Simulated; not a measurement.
# HgTe2: phonon spectrum, part 2 of 2

Aim: for HgTe2, relax to small forces and stress and test dynamical stability over the zone.

DFT PBEsol, scalar-relativistic, plane waves, PAW. The steps go on from the part before. The cell was made up by rule, so the compound may not exist in this form.

## Step 3: Phonons on a q mesh

Input file input.yaml:

```yaml
crystal:
  lattice:
    - [3.154487085, -2.8907658888, -0.4617813151]
    - [3.154487085, 2.8907658888, -0.4617813151]
    - [-2.263185964, 0.0, 5.6620624722]
  atoms:
    - { symbol: Hg, position: [0.0, 0.0, 0.0] }
    - { symbol: Te, position: [0.4925082439, 0.4925082439, 0.25686107] }
    - { symbol: Te, position: [0.5074917561, 0.5074917561, 0.74313893] }
basis:
  ecutwfc: 420
kpoints:
  mp_grid: { grid: [12, 12, 8] }
hamiltonian:
  xc: pbesol
scf:
  occupations: { method: fermi_dirac, width: 0.15 }
output:
  eigenvalues: true
phonons:
  method: dfpt
  eigenvectors: true
  qmesh: [4, 4, 2]
  temperatures: { t_max: 1000, t_step: 100 }
  qpath:
    path:
      - [[0.0, 0.0, 0.0], [0.0, 0.0, 0.5], [-0.3805715, 0.3805715, 0.5]]
      - [[-0.6194285, -0.3805715, 0.5], [-0.5, -0.5, 0.5], [0.0, 0.0, 0.0], [-0.5, 0.5, 0.0]]
      - [[-0.5, 0.0, 0.5], [0.0, 0.0, 0.0], [-0.5, 0.0, 0.0]]
    npoints: 8
```

Launch:

```console
> dft run input.yaml --threads 4 --pin off --max-ram 12288MiB --backend cpu --events-out ev --progress --plain --runs-dir out
```

The program printed:

```text
Warning: phonons: the dynamical matrix that this run interpolates holds no multipole term above the dipole-dipole one, and a site of this crystal is no centre of inversion, so its interpolated transverse optical and acoustic branches and sound speeds can stay off near Gamma, and the density of states and the thermodynamics with them. What a run solves at a wave vector of phonons.qpoints, Gamma apart, where the deck admits one, is free of this, and under fd what a larger phonons.supercell samples
Warning: RAYON_NUM_THREADS=4 ignored (pool sized by the plan → 4); use --threads N
band count auto-derived: 33 (N_el = 52.0; filled up to band 26; 32 by the electrons, moments and atoms)
Engine: dft, aarch64-unknown-linux-gnu
Pseudopotentials: kind: paw
Pseudopotential: Hg, paw, valence charge 20, recommended cutoff 420 eV (normal), Hg.paw
Pseudopotential: Te, paw, valence charge 16, recommended cutoff 420 eV (normal), Te.paw
Functional definition: PBEsol
  exchange = pbesol_x
  correlation = pbesol_c
Crystal: 3 atoms, lattice volume = 97.221 Å³
Basis set: ecut = 420 eV, 1885 PW (Γ), exchange–correlation on 60×60×90 points (8 copies of the dense FFT grid, shifted against one another)
Bands: 33, of which v1, the nominal top of the filled ones, is band 26 counted from 1 (25 counted from 0)
Symmetry: 4 space group operations
k-points: 320 of 1152
Non-local potential: Hg, projectors of the file, l = 0: 3, l = 1: 2, l = 2: 2, l = 3: 1
Non-local potential: Te, projectors of the file, l = 0: 2, l = 1: 2, l = 2: 2, l = 3: 2
PAW form: soft (Blöchl's): semilocal exchange-correlation on the pseudo side does not see the compensation charge
PAW frozen core: Hg, regenerated for the run's functional, and the local potential with it (the file was generated under x = pbe(κ = 0.804, μ = 0.2195149727645171), c = pbe(β = 0.06672455060314922))
PAW frozen core: Te, regenerated for the run's functional, and the local potential with it (the file was generated under x = pbe(κ = 0.804, μ = 0.2195149727645171), c = pbe(β = 0.06672455060314922))
PAW one-centre angular grid: Hg, 590 points (default); XC on 64 Gauss nodes
PAW one-centre angular grid: Te, 590 points (default); XC on 64 Gauss nodes
Initial density: superposition of atomic densities (neutral atoms: chi_scale 0, normalization atom), corrected by the library's trained network
Initial wavefunctions: pseudopotential atomic-orbital guess
Functional: x = pbesol(κ = 0.804, μ = 0.12345679012345678), c = pbesol(β = 0.046)
SCF iter   1: F=—  HF=-27470.929665 eV  |F-HF|=—  |Δ(HF+E_count)|=         —  Δρ=2.39e-3  dr2=4.80e-3  ethr=1.77e-3  ⟨swp⟩=7.7  Hψ=48256  notcnv=0  defer=3
preconditioner: auto → LDOS  [metal: Δε(μ)=0.004 eV  Ē_g=10.604 eV  σ=0.150 eV  W_gap=0.01  n_scr=28 (ndim 8)  ℏωp=18.4 eV  f_vac=0.080  D(μ)=1.43/eV (n_scr^D=10)  β→1.0]
SCF iter   2: F=—  HF=-27470.928683 eV  |F-HF|=—  |Δ(HF+E_count)|=   9.83e-4  Δρ=1.21e-3  dr2=1.08e-3  ethr=9.23e-6  ⟨swp⟩=2.3  Hψ=21628  notcnv=0  defer=3
SCF iter   3: F=—  HF=-27470.928101 eV  |F-HF|=—  |Δ(HF+E_count)|=   5.82e-4  Δρ=2.72e-4  dr2=8.14e-5  ethr=2.07e-6  ⟨swp⟩=2.0  Hψ=18577  notcnv=0  defer=3
SCF iter   4: F=—  HF=-27470.928081 eV  |F-HF|=—  |Δ(HF+E_count)|=   1.98e-5  Δρ=7.00e-5  dr2=5.07e-6  ethr=1.57e-7  ⟨swp⟩=2.0  Hψ=18692  notcnv=0  defer=3
SCF iter   5: F=—  HF=-27470.928080 eV  |F-HF|=—  |Δ(HF+E_count)|=   1.50e-6  Δρ=1.94e-5  dr2=3.01e-7  ethr=9.75e-9  ⟨swp⟩=2.0  Hψ=18621  notcnv=0  defer=3
SCF iter   6: F=—  HF=-27470.928080 eV  |F-HF|=—  |Δ(HF+E_count)|=   1.16e-8  Δρ=5.88e-6  dr2=3.93e-8  ethr=5.80e-10  ⟨swp⟩=2.0  Hψ=17689  notcnv=0  defer=3
SCF iter   7: F=—  HF=-27470.928080 eV  |F-HF|=—  |Δ(HF+E_count)|=   3.51e-9  Δρ=2.46e-6  dr2=6.02e-9  ethr=7.56e-11  ⟨swp⟩=2.0  Hψ=17663  notcnv=0  defer=3
SCF iter   8: F=—  HF=-27470.928080 eV  |F-HF|=—  |Δ(HF+E_count)|=  4.73e-11  Δρ=6.26e-7  dr2=3.73e-10  ethr=1.16e-11  ⟨swp⟩=2.1  Hψ=17559  notcnv=0  defer=3
SCF iter   9: F=—  HF=-27470.928080 eV  |F-HF|=—  |Δ(HF+E_count)|=  1.89e-10  Δρ=2.28e-7  dr2=5.35e-11  ethr=1.00e-12  ⟨swp⟩=2.0  Hψ=17625  notcnv=0  defer=3
SCF iter  10: F=-27470.928080 eV  HF=-27470.928080 eV  |F-HF|=3.64e-12  |Δ(HF+E_count)|=    0.00e0  Δρ=3.73e-8  dr2=9.30e-13  ethr=1.00e-12  ⟨swp⟩=7.1  Hψ=45849  notcnv=0
SCF 1 converged in 10 iterations: F = -27470.928080 eV  dr2 = 9.30e-13
Initial density: read from a saved state, or passed on in memory by an earlier SCF of this step, an earlier step, the calling program or the single point that the run made first
iter 1 solved again at ethr=2.92e-7 eV; its pass at ethr=3.10e-3 eV (dr2=1.52e-4 eV) is discarded
SCF iter   1: F=—  HF=-27470.928078 eV  |F-HF|=—  |Δ(HF+E_count)|=         —  Δρ=5.83e-7  dr2=2.36e-10  ethr=2.92e-7  ⟨swp⟩=3.7  Hψ=73566  notcnv=0
eigensolver tolerance schedule: the retry pair's looser diagonalisation over-reported the residual by 643613.92 of it (diagonalisation noise at an unbounded share of the residual, at the tolerance the schedule requests for it); recorded, not acted on — ethr = c·dr2/N_el stays at c = 1.0e-1
preconditioner: auto → LDOS  [metal: Δε(μ)=0.005 eV  Ē_g=10.611 eV  σ=0.150 eV  W_gap=0.01  n_scr=28 (ndim 8)  ℏωp=18.4 eV  f_vac=0.078  D(μ)=1.43/eV (n_scr^D=10)  β→1.0]
SCF iter   2: F=—  HF=-27470.928080 eV  |F-HF|=—  |Δ(HF+E_count)|=   1.17e-6  Δρ=7.03e-7  dr2=3.52e-10  ethr=1.00e-12  ⟨swp⟩=4.2  Hψ=31620  notcnv=0
SCF iter   3: F=—  HF=-27470.928080 eV  |F-HF|=—  |Δ(HF+E_count)|=  1.82e-10  Δρ=3.20e-7  dr2=7.50e-11  ethr=1.00e-12  ⟨swp⟩=2.0  Hψ=13799  notcnv=0
SCF iter   4: F=—  HF=-27470.928080 eV  |F-HF|=—  |Δ(HF+E_count)|=  2.18e-11  Δρ=2.29e-7  dr2=3.71e-11  ethr=1.00e-12  ⟨swp⟩=1.0  Hψ=10560  notcnv=0
SCF iter   5: F=—  HF=-27470.928080 eV  |F-HF|=—  |Δ(HF+E_count)|=  7.28e-12  Δρ=1.62e-7  dr2=1.81e-11  ethr=1.00e-12  ⟨swp⟩=1.0  Hψ=10560  notcnv=0
SCF iter   6: F=-27470.928080 eV  HF=-27470.928080 eV  |F-HF|=0.00e0  |Δ(HF+E_count)|=  2.18e-11  Δρ=2.06e-8  dr2=2.78e-13  ethr=1.00e-12  ⟨swp⟩=4.0  Hψ=29053  notcnv=0
SCF 2 converged in 6 iterations: F = -27470.928080 eV  dr2 = 2.78e-13
phonons: the bands overlap, so this run is a metal and interpolates without the dipole-dipole term. If the crystal is really an insulator or semiconductor, its LO-TO splitting is missing
NSCF: frozen V_eff on 320 k-points
WARN: eigensolver did not converge (k=65): 1 band(s) unlocked after 20 sweeps at ethr=2.47e-12 eV (storage-precision floor; scheduled 1.00e-12 eV) (lowest unlocked band 32, counted from 0; max residual 5.22e-6 eV among the unlocked bands, 5.22e-6 eV over every band; other slots of this pass that fall short are told together in one closing line; warning suppressed until the next SCF loop or pass starts)
WARN: eigensolver did not converge in 5 slots of this pass, the one above among them; of largest residual over every band (k=317): 1 band(s) unlocked (lowest unlocked band 32, counted from 0; max residual 2.97e-5 eV among the unlocked bands, 2.97e-5 eV over every band); of lowest unlocked band (k=65): band 32
NSCF: frozen V_eff on 320 k-points
DFPT response loops at q = (0, 0, 0) (fractional): preconditioner auto → Kerker (q_TF=auto, 2.458 Å⁻¹) (partly filled bands, converged f_vac=0.078); β = 1.00, the filter's whole step (`scf.mixing.beta` (0.50) is not read by the response loops under this deck's `scf.mixing.preconditioner`; to damp them name `kerker` or `kerker_dos`, under which they read `scf.mixing.beta`, and type it under 1.00, their step now; both keys bind the ground state too); Broyden in place of MSR1
NSCF: frozen V_eff on 640 k-points
DFPT response loops at q = (0, 0, -0.5) (fractional): mixed as the last ones told, above
NSCF: frozen V_eff on 2304 k-points
DFPT response loops at q = (0, 0.25, 0) (fractional): mixed as the last ones told, above
NSCF: frozen V_eff on 2304 k-points
DFPT response loops at q = (0, 0.25, -0.5) (fractional): mixed as the last ones told, above
NSCF: frozen V_eff on 1160 k-points
DFPT response loops at q = (0, -0.5, 0) (fractional): mixed as the last ones told, above
NSCF: frozen V_eff on 1160 k-points
DFPT response loops at q = (0, -0.5, -0.5) (fractional): mixed as the last ones told, above
NSCF: frozen V_eff on 1248 k-points
DFPT response loops at q = (0.25, 0.25, 0) (fractional): mixed as the last ones told, above
NSCF: frozen V_eff on 1248 k-points
DFPT response loops at q = (0.25, 0.25, -0.5) (fractional): mixed as the last ones told, above
NSCF: frozen V_eff on 2304 k-points
DFPT response loops at q = (0.25, -0.5, 0) (fractional): mixed as the last ones told, above
NSCF: frozen V_eff on 2304 k-points
DFPT response loops at q = (0.25, -0.5, -0.5) (fractional): mixed as the last ones told, above
NSCF: frozen V_eff on 1176 k-points
DFPT response loops at q = (0.25, -0.25, 0) (fractional): mixed as the last ones told, above
NSCF: frozen V_eff on 1176 k-points
DFPT response loops at q = (0.25, -0.25, -0.5) (fractional): mixed as the last ones told, above
NSCF: frozen V_eff on 640 k-points
DFPT response loops at q = (-0.5, -0.5, 0) (fractional): mixed as the last ones told, above
NSCF: frozen V_eff on 640 k-points
DFPT response loops at q = (-0.5, -0.5, -0.5) (fractional): mixed as the last ones told, above
SCF converged after 10 iterations
Free energy (F): -27470.928080 eV
Harris-Foulkes:  -27470.928080 eV  (|F-HF|=3.64e-12)
Internal energy: -27470.821526 eV  (E = F + TS)
E sigma→0 (E₀):  -27470.874803 eV
Entropy (-TS):   -0.106554 eV (-35.518 meV/atom)
Fermi energy:    9.058416 eV
--- Per-component energies (eV) ---
  E_band       = -1013.739318
  E_kinetic    = 965.096436
  E_local      = -5976.372846  (includes V_loc(G=0)·N_el)
  E_nonlocal   = -539.666224
  E_hartree    = 3105.085869
  E_xc         = -465.248223
  E_vxc        = -469.398999  (∫ρ·V_xc dr)
  E_paw        = -18969.701035  (= ΣΔE_a)
  E_vpaw       = -1203.569950  (= ΣTr[D̂ρ^β])
  E_aug_tail   = 0.000541  (compensation charges beyond the density's cutoff)
  E_ewald      = -5591.094325
  E_core_change = 1.078282  (= ΣΔE_core)
  E_smearing   = -0.106554  (= −TS)
  E_closure    = 0.000000  (closes the sum)
  Σ components = -27470.928080   (vs F -27470.928080, Δ=0.00e0)
--- Band table (eV; the first three rows and the last of 320) ---
  k-point 0: bands = ["-105.8924", "-54.3847", "-54.2519", "-54.2177", "-27.8617", "-27.8109", "-27.7793", "-27.7592", "-27.7106", "-27.6789", "-27.6329", "-27.6282", "-27.6213", "-27.6050", "-3.6899", "-0.5369", "1.7366", "1.8596", "1.9842", "2.3564", "2.4388", "4.2561", "6.6608", "7.0037", "7.6241", "9.0333", "10.3236", "11.2556", "12.3931", "13.2082", "14.2669", "16.5702", "16.7063"]
  k-point 1: bands = ["-105.8924", "-54.3847", "-54.2519", "-54.2177", "-27.8585", "-27.8100", "-27.7803", "-27.7621", "-27.7097", "-27.6799", "-27.6327", "-27.6284", "-27.6210", "-27.6058", "-3.6182", "-0.7972", "1.7392", "1.9587", "1.9818", "2.3587", "2.4499", "4.4726", "6.4860", "7.2155", "7.6485", "8.9305", "10.2328", "11.5864", "12.5817", "12.6812", "14.3861", "16.4062", "16.7219"]
  k-point 2: bands = ["-105.8924", "-54.3847", "-54.2519", "-54.2177", "-27.8495", "-27.8075", "-27.7829", "-27.7702", "-27.7071", "-27.6824", "-27.6323", "-27.6289", "-27.6199", "-27.6077", "-3.4047", "-1.3690", "1.7338", "1.9762", "2.1001", "2.3643", "2.4783", "5.0090", "6.3968", "7.4360", "7.7191", "8.6943", "10.3512", "11.3270", "12.3076", "13.0418", "14.7507", "15.9332", "16.7878"]
  k-point 319: bands = ["-105.8924", "-54.3849", "-54.2519", "-54.2179", "-27.8314", "-27.8027", "-27.7873", "-27.7871", "-27.7018", "-27.6873", "-27.6297", "-27.6282", "-27.6179", "-27.6119", "-2.1372", "-1.9515", "1.7946", "2.1201", "2.3454", "2.4312", "2.5504", "4.4852", "5.9207", "5.9736", "7.0408", "7.1316", "8.3868", "9.9726", "11.6695", "16.2954", "16.6362", "17.8643", "18.1480"]
--- Phonons (Γ-DFPT): 6 representative perturbations + reference (Σ response iterations 18) ---
  ASR residual: 5.151e-4 → 0.000e0 eV/Å²; symmetrization residual: 2.884e-5 eV/Å²
  ASR residual per site (eV/Å²): 5.15e-4 2.32e-4 2.32e-4
  Γ frequencies (cm⁻¹): -21.65 0.00 0.00 0.00 34.94 47.34 101.70 117.97 165.51
--- Phonons (arbitrary-q DFPT): 14 irreducible q on the 4×4×2 mesh ---
  q = [0.0000, 0.0000, 0.0000] (star 1, of the zone-centre solve; hermiticity 5.97e-6, symmetrization 9.80e-13): -21.65 -0.00 -0.00 -0.00 34.94 47.34 101.70 117.97 165.51
  q = [0.0000, 0.0000, -0.5000] (star 1, 6 solved perturbations on 320 of 1152 k-point pairs; hermiticity 6.09e-6, symmetrization 7.19e-13): -17.14 18.93 37.20 41.55 46.02 91.11 118.52 123.25 168.25
  q = [0.0000, 0.2500, 0.0000] (star 4, 6 solved perturbations on 1152 of 1152 k-point pairs: no pair is spared here; hermiticity 9.12e-6, symmetrization 1.82e-13): -33.70 20.84 22.18 36.92 39.27 44.11 100.46 115.28 170.09
  q = [0.0000, 0.2500, -0.5000] (star 4, 6 solved perturbations on 1152 of 1152 k-point pairs: no pair is spared here; hermiticity 9.31e-6, symmetrization 1.03e-13): 12.53 23.70 35.24 37.64 44.01 95.98 116.26 127.27 169.59
  q = [0.0000, -0.5000, 0.0000] (star 2, 6 solved perturbations on 580 of 1152 k-point pairs; hermiticity 6.58e-6, symmetrization 1.83e-13): -32.79 30.98 35.62 39.03 39.80 50.53 102.45 113.96 173.42
  q = [0.0000, -0.5000, -0.5000] (star 2, 6 solved perturbations on 580 of 1152 k-point pairs; hermiticity 3.45e-6, symmetrization 2.61e-13): 11.97 28.47 30.72 36.88 46.98 99.56 114.97 130.49 171.01
  q = [0.2500, 0.2500, 0.0000] (star 2, 6 solved perturbations on 624 of 1152 k-point pairs; hermiticity 4.09e-6, symmetrization 3.27e-13): -25.08 24.10 33.62 36.31 46.49 57.61 98.95 113.70 173.32
  q = [0.2500, 0.2500, -0.5000] (star 2, 6 solved perturbations on 624 of 1152 k-point pairs; hermiticity 5.85e-6, symmetrization 2.74e-13): 18.54 27.93 34.49 41.65 54.79 95.55 114.52 130.90 171.15
  q = [0.2500, -0.5000, 0.0000] (star 4, 6 solved perturbations on 1152 of 1152 k-point pairs: no pair is spared here; hermiticity 6.92e-6, symmetrization 2.73e-13): -28.63 30.52 33.09 42.98 46.59 62.29 98.40 117.87 172.65
  q = [0.2500, -0.5000, -0.5000] (star 4, 6 solved perturbations on 1152 of 1152 k-point pairs: no pair is spared here; hermiticity 7.68e-6, symmetrization 1.05e-13): 20.82 28.26 38.03 44.14 55.20 95.97 115.50 134.45 172.66
  q = [0.2500, -0.2500, 0.0000] (star 2, 6 solved perturbations on 588 of 1152 k-point pairs; hermiticity 3.45e-6, symmetrization 3.13e-13): -38.72 18.98 32.68 42.55 48.63 50.74 96.76 118.96 168.99
  q = [0.2500, -0.2500, -0.5000] (star 2, 6 solved perturbations on 588 of 1152 k-point pairs; hermiticity 4.09e-6, symmetrization 2.79e-13): -6.39 37.11 40.58 41.52 46.70 95.63 115.94 130.95 171.32
  q = [-0.5000, -0.5000, 0.0000] (star 1, 6 solved perturbations on 320 of 1152 k-point pairs; hermiticity 9.72e-6, symmetrization 2.80e-13): -5.80 23.41 27.55 44.97 51.21 71.95 95.72 120.68 172.67
  q = [-0.5000, -0.5000, -0.5000] (star 1, 6 solved perturbations on 320 of 1152 k-point pairs; hermiticity 7.29e-6, symmetrization 3.19e-12): 21.06 34.59 36.80 47.32 66.03 93.81 117.08 136.05 174.61
  sum rule: each row above includes the acoustic sum rule's correction from the zone centre's row sums; it moved no ω² by more than (0.89 cm⁻¹)²
  mesh force constants: q→R imaginary residual 5.59e-18; ASR residual 5.151e-4 → 0.000e0 eV/Å²; symmetrization residual 2.665e-15 eV/Å²
  interpolated dispersion: 59 rows × 9 modes
  density of states and harmonic sums: on the 16×16×12 q-mesh, interpolated from the force constants of a 4×4×2 supercell (no non-analytic term)
  largest difference from the sums on the solved wave vectors: F 1.06e-3 eV, S 1.25e-6 and C_V 1.89e-7 eV/K
  zero-point energy: 0.039032 eV/cell   skipped modes (ω ≤ 0): 565, of them read as no rigid motion or as one in doubt: 562 (6.885e-1 modes/cell left out, lowest -39.14 cm⁻¹)   left out of the sums: 7.66e-2 of the cell's modes: C_V's classical limit lies that fraction below 3 k_B per atom; for a crystal, a wire or a layer, F and S can be off by more, and a phonons.interpolated_qmesh denser along its periods is the remedy for the sampling
```

Wall time 75 min (4 threads of Arm Neoverse V1, shared host); peak memory 7.5 GiB.

From phbands.tsv, interpolated from the 4×4×2 mesh, the frequencies at the labelled points (cm⁻¹; i: imaginary):

```
point                     frequencies
    A  17i 19 37 42 46 91 118 123 168
   I2   22 29 42 46 60 95 117 135 174
    I   22 29 42 46 60 95 117 135 174
   M2   21 35 37 47 66 94 117 136 175
    Y    6i 23 28 45 51 72 96 121 173
   L2  12 28 31 37 47 100 115 130 171
   V2  33i 31 36 39 40 50 102 114 173
```

Phonon density of states in bins of 10 cm⁻¹:

bin centre (cm⁻¹), share of modes (%) and a bar:
```
      -35        1.5 ###
      -25        2.9 ######
      -15        2.1 ####
       -5        1.2 ###
        5        1.2 ###
       15        3.3 #######
       25       10.9 ######################
       35       14.6 ##############################
       45       14.4 ##############################
       55        4.7 ##########
       65        3.4 #######
       75        1.7 ####
       85        2.0 ####
       95        3.6 #######
      105        3.7 ########
      115       12.1 #########################
      125        4.3 #########
      135        1.2 ###
      145        0.0 
      155        0.0 
      165        2.7 ######
      175        8.4 #################
```

With imaginary modes the harmonic sums leave part of the spectrum out, so they are not quoted.

## Step 4: Outcome

The summary covers parts 1 to 2.

```
                       quantity                                   value
highest frequency on the q mesh                                175 cm⁻¹
      lowest mode on the q mesh  39i cm⁻¹ at q = (0.250, -0.250, 0.000)
```

**Reading.** The structure is dynamically unstable: at q = (0.25, -0.25, 0.00) a mode is imaginary, 39i cm⁻¹, so a larger cell with that distortion lies lower. The runs treat Hg, Te without spin-orbit coupling. In a metal such response values depend on mesh and smearing, which were not converged here.
